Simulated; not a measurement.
**Molecular dynamics of K₂RbCO₃F**

Input:

```yaml
accuracy: low
crystal:
  lattice:
    - [6.040446, -3.825034, 0.0]
    - [6.040446, 3.825034, 0.0]
    - [-3.668436, 0.0, 6.205587]
  atoms:
    - { symbol: K, position: [0.32295467, 0.6829538, 0.00363689] }
    - { symbol: K, position: [0.80816646, 0.77456819, 0.07872506] }
    - { symbol: K, position: [0.63967268, 0.3382967, 0.52352297] }
    - { symbol: K, position: [0.29537441, 0.21166574, 0.93200317] }
    - { symbol: Rb, position: [0.78590391, 0.79426033, 0.54498358] }
    - { symbol: Rb, position: [0.16208595, 0.23485427, 0.41609606] }
    - { symbol: C, position: [0.73475309, 0.23921118, 0.00028008] }
    - { symbol: C, position: [0.25641708, 0.74931646, 0.52098652] }
    - { symbol: O, position: [0.712672, 0.38791593, 0.18911958] }
    - { symbol: O, position: [0.56571903, 0.24885966, 0.82745178] }
    - { symbol: O, position: [0.91802486, 0.09240782, -0.00950093] }
    - { symbol: O, position: [0.43230733, 0.76113962, 0.67752201] }
    - { symbol: O, position: [0.09350093, 0.92313316, 0.49912135] }
    - { symbol: O, position: [0.23175873, 0.56481921, 0.36880075] }
    - { symbol: F, position: [0.49664696, 1.01561272, 0.23615211] }
    - { symbol: F, position: [-0.00810668, 0.5171534, 0.80329671] }
basis:
  ecutwfc: 420.0
kpoints:
  mp_grid: { grid: [2, 2, 2] }
hamiltonian:
  xc: pbe
scf:
  occupations: { method: fermi_dirac, width: 0.05 }
  lower_state_search: "off"
  max_iter: 90
md:
  timestep: 6.0
  n_steps: 160
  ensemble: nvt_langevin
  temperature: 800.0
  initial_velocities: maxwell_boltzmann
  seed: 243141
  friction: 0.02
```

Command:

```bash
$ dft run input.yaml --threads 1 --pin off --max-ram 3072MiB --backend cpu --events-out ev --progress --plain --runs-dir out
```

It goes on from the last frame of an earlier run, with new velocities.

Output, in part (step lines):

```
md step     0: t =     0.00 fs  T =   750.0 K  F+E_penalty+E_count = -18219.95222210 eV  E_kin = 1.551120 eV  (8 SCF iters)
md step     1: t =     6.00 fs  T =   506.2 K  F+E_penalty+E_count = -18219.28302077 eV  E_kin = 1.046869 eV  (10 SCF iters)
md step     2: t =    12.00 fs  T =   408.0 K  F+E_penalty+E_count = -18219.01400989 eV  E_kin = 0.843890 eV  (10 SCF iters)
md step     3: t =    18.00 fs  T =   785.0 K  F+E_penalty+E_count = -18219.40547960 eV  E_kin = 1.623607 eV  (10 SCF iters)
md step     4: t =    24.00 fs  T =   620.4 K  F+E_penalty+E_count = -18219.45218689 eV  E_kin = 1.283041 eV  (11 SCF iters)
md step     5: t =    30.00 fs  T =   580.5 K  F+E_penalty+E_count = -18219.28014817 eV  E_kin = 1.200578 eV  (10 SCF iters)
md step     6: t =    36.00 fs  T =   554.4 K  F+E_penalty+E_count = -18219.02483261 eV  E_kin = 1.146685 eV  (10 SCF iters)
md step     7: t =    42.00 fs  T =   730.9 K  F+E_penalty+E_count = -18218.93407083 eV  E_kin = 1.511636 eV  (10 SCF iters)
md step     8: t =    48.00 fs  T =   548.0 K  F+E_penalty+E_count = -18219.16064003 eV  E_kin = 1.133277 eV  (10 SCF iters)
md step     9: t =    54.00 fs  T =   467.4 K  F+E_penalty+E_count = -18218.86192143 eV  E_kin = 0.966731 eV  (11 SCF iters)
md step    10: t =    60.00 fs  T =   629.6 K  F+E_penalty+E_count = -18219.11743823 eV  E_kin = 1.302020 eV  (10 SCF iters)
md step    11: t =    66.00 fs  T =   505.7 K  F+E_penalty+E_count = -18219.17070335 eV  E_kin = 1.045830 eV  (10 SCF iters)
md step    12: t =    72.00 fs  T =   504.6 K  F+E_penalty+E_count = -18219.28011493 eV  E_kin = 1.043592 eV  (10 SCF iters)
md step    13: t =    78.00 fs  T =   679.7 K  F+E_penalty+E_count = -18219.41262729 eV  E_kin = 1.405698 eV  (10 SCF iters)
md step    14: t =    84.00 fs  T =   680.8 K  F+E_penalty+E_count = -18219.22706647 eV  E_kin = 1.408014 eV  (11 SCF iters)
md step    15: t =    90.00 fs  T =   488.5 K  F+E_penalty+E_count = -18219.26775425 eV  E_kin = 1.010397 eV  (11 SCF iters)
md step    16: t =    96.00 fs  T =   603.7 K  F+E_penalty+E_count = -18219.47414798 eV  E_kin = 1.248511 eV  (11 SCF iters)
md step    17: t =   102.00 fs  T =   738.9 K  F+E_penalty+E_count = -18219.43207466 eV  E_kin = 1.528260 eV  (11 SCF iters)
md step    18: t =   108.00 fs  T =   704.1 K  F+E_penalty+E_count = -18219.18403327 eV  E_kin = 1.456276 eV  (11 SCF iters)
md step    19: t =   114.00 fs  T =   811.7 K  F+E_penalty+E_count = -18219.11979682 eV  E_kin = 1.678720 eV  (11 SCF iters)
md step    20: t =   120.00 fs  T =   735.6 K  F+E_penalty+E_count = -18218.82376402 eV  E_kin = 1.521387 eV  (11 SCF iters)
md step    21: t =   126.00 fs  T =   701.7 K  F+E_penalty+E_count = -18218.80655705 eV  E_kin = 1.451181 eV  (12 SCF iters)
md step    22: t =   132.00 fs  T =   536.5 K  F+E_penalty+E_count = -18218.48850938 eV  E_kin = 1.109539 eV  (11 SCF iters)
md step    23: t =   138.00 fs  T =   843.6 K  F+E_penalty+E_count = -18218.96598253 eV  E_kin = 1.744633 eV  (12 SCF iters)
md step    24: t =   144.00 fs  T =  1479.9 K  F+E_penalty+E_count = -18216.98451009 eV  E_kin = 3.060739 eV  (11 SCF iters)
md step    25: t =   150.00 fs  T =  5118.7 K  F+E_penalty+E_count = -18213.07021149 eV  E_kin = 10.586273 eV  (25 SCF iters)
md step    26: t =   156.00 fs  T = 590778.5 K  F+E_penalty+E_count = -18143.57439263 eV  E_kin = 1221.824455 eV  (20 SCF iters)
md step    27: t =   162.00 fs  T = 1867401.7 K  F+E_penalty+E_count = -18153.61168532 eV  E_kin = 3862.085429 eV  (37 SCF iters)
md step    28: t =   168.00 fs  T = 1603541.8 K  F+E_penalty+E_count = -18192.48702505 eV  E_kin = 3316.380970 eV  (29 SCF iters)
md step    29: t =   174.00 fs  T = 8862397.3 K  F+E_penalty+E_count = -17904.86276098 eV  E_kin = 18328.855396 eV  (27 SCF iters)
md step    30: t =   180.00 fs  T = 27373603.8 K  F+E_penalty+E_count = -18127.96349696 eV  E_kin = 56612.992042 eV  (21 SCF iters)
md step    31: t =   186.00 fs  T = 22545310.0 K  F+E_penalty+E_count = -18182.42816905 eV  E_kin = 46627.307857 eV  (23 SCF iters)
md step    32: t =   192.00 fs  T = 17369904.1 K  F+E_penalty+E_count = -18101.87310580 eV  E_kin = 35923.740604 eV  (18 SCF iters)
md step    33: t =   198.00 fs  T = 13226575.9 K  F+E_penalty+E_count = -18074.96607497 eV  E_kin = 27354.674916 eV  (20 SCF iters)
md step    34: t =   204.00 fs  T = 80747095.7 K  F+E_penalty+E_count = -16762.54848109 eV  E_kin = 166997.912148 eV  (23 SCF iters)
md step    35: t =   210.00 fs  T = 239155407.8 K  F+E_penalty+E_count = -17964.58962637 eV  E_kin = 494611.644100 eV  (45 SCF iters)
md step    36: t =   216.00 fs  T = 190551049.8 K  F+E_penalty+E_count = -18106.76491896 eV  E_kin = 394090.055811 eV  (22 SCF iters)
md step    37: t =   222.00 fs  T = 149595921.3 K  F+E_penalty+E_count = -18132.26418179 eV  E_kin = 309388.297953 eV  (25 SCF iters)
md step    38: t =   228.00 fs  T = 118383086.5 K  F+E_penalty+E_count = -18042.07393547 eV  E_kin = 244835.162226 eV  (16 SCF iters)
md step    39: t =   234.00 fs  T = 92045958.3 K  F+E_penalty+E_count = -17799.47663604 eV  E_kin = 190365.767496 eV  (24 SCF iters)
md step    40: t =   240.00 fs  T = 119466098.1 K  F+E_penalty+E_count = -17050.45062459 eV  E_kin = 247075.003454 eV  (19 SCF iters)
md step    41: t =   246.00 fs  T = 199187325.1 K  F+E_penalty+E_count = -17536.33951923 eV  E_kin = 411951.254924 eV  (29 SCF iters)
md step    42: t =   252.00 fs  T = 175660738.8 K  F+E_penalty+E_count = -18051.80563499 eV  E_kin = 363294.510595 eV  (24 SCF iters)
md step    43: t =   258.00 fs  T = 143014477.2 K  F+E_penalty+E_count = -17815.00889312 eV  E_kin = 295776.818814 eV  (22 SCF iters)
md step    44: t =   264.00 fs  T = 119209399.5 K  F+E_penalty+E_count = -18000.07195654 eV  E_kin = 246544.109581 eV  (19 SCF iters)
md step    45: t =   270.00 fs  T = 106278543.3 K  F+E_penalty+E_count = -17547.86959536 eV  E_kin = 219801.030213 eV  (25 SCF iters)
md step    46: t =   276.00 fs  T = 118130784.2 K  F+E_penalty+E_count = -17900.46479952 eV  E_kin = 244313.360732 eV  (19 SCF iters)
md step    47: t =   282.00 fs  T = 98291484.6 K  F+E_penalty+E_count = -18091.99234105 eV  E_kin = 203282.515097 eV  (21 SCF iters)
md step    48: t =   288.00 fs  T = 79632015.4 K  F+E_penalty+E_count = -17889.60368373 eV  E_kin = 164691.747533 eV  (24 SCF iters)
md step    49: t =   294.00 fs  T = 68607136.7 K  F+E_penalty+E_count = -17938.48920128 eV  E_kin = 141890.534648 eV  (25 SCF iters)
md step    50: t =   300.00 fs  T = 55731909.5 K  F+E_penalty+E_count = -18089.08457837 eV  E_kin = 115262.505077 eV  (22 SCF iters)
md step    51: t =   306.00 fs  T = 44088186.1 K  F+E_penalty+E_count = -18128.11760406 eV  E_kin = 91181.422249 eV  (30 SCF iters)
md step    52: t =   312.00 fs  T = 52428620.8 K  F+E_penalty+E_count = -17581.24447218 eV  E_kin = 108430.775427 eV  (17 SCF iters)
md step    53: t =   318.00 fs  T = 78269923.4 K  F+E_penalty+E_count = -17566.09249292 eV  E_kin = 161874.723407 eV  (20 SCF iters)
md step    54: t =   324.00 fs  T = 4694144276.8 K  F+E_penalty+E_count = -11389.31301730 eV  E_kin = 9708241.347274 eV  (20 SCF iters)
md step    55: t =   330.00 fs  T = 14474697064.6 K  F+E_penalty+E_count = -17988.22793638 eV  E_kin = 29935989.233847 eV  (42 SCF iters)
md step    56: t =   336.00 fs  T = 11343549772.3 K  F+E_penalty+E_count = -17916.25019885 eV  E_kin = 23460275.703321 eV  (23 SCF iters)
md step    57: t =   342.00 fs  T = 8923501244.8 K  F+E_penalty+E_count = -17986.58138105 eV  E_kin = 18455228.182032 eV  (29 SCF iters)
md step    58: t =   348.00 fs  T = 6997092646.1 K  F+E_penalty+E_count = -16677.91916117 eV  E_kin = 14471107.007467 eV  (17 SCF iters)
md step    59: t =   354.00 fs  T = 5569904162.2 K  F+E_penalty+E_count = -17454.92532381 eV  E_kin = 11519452.896914 eV  (24 SCF iters)
```

The calculation hadn't finished when its time ran out. The temperature shot up to 1.4e+10 K, far beyond the bath's, so the integration failed: the time step of 6 fs is too long for the fastest motions that this run met, and the later frames carry no physical meaning.

Mean squared displacements from the first frame to the last, about the centre of mass: K 120143.32 Å², Rb 17103.62 Å², C 661064.76 Å², O 2080171.71 Å², F 4733021.59 Å².

Last frame:

```xyz
16
Lattice="6.0404 -3.8250 0.0000 6.0404 3.8250 0.0000 -3.6684 0.0000 6.2056" Properties=species:S:1:pos:R:3
K 389.970 332.646 249.326
K 96.652 54.355 -72.172
K -92.960 -48.380 -117.897
K 290.529 150.870 112.166
Rb -6.294 -0.633 12.445
Rb -176.793 -24.296 -39.812
C -66.318 131.192 217.144
C -301.827 -1025.205 325.538
O -221.427 -2032.338 2664.016
O 130.127 12.568 118.711
O -66.260 156.293 -186.774
O 18.413 291.658 -161.533
O -699.537 -491.205 -174.934
O 99.650 -130.285 459.226
F 409.703 287.737 -22.918
F -26.048 1228.059 -2773.230
```

Run time: 48 min on 1 thread of Arm Neoverse V1, on a shared host, peak memory 0.63 GiB.
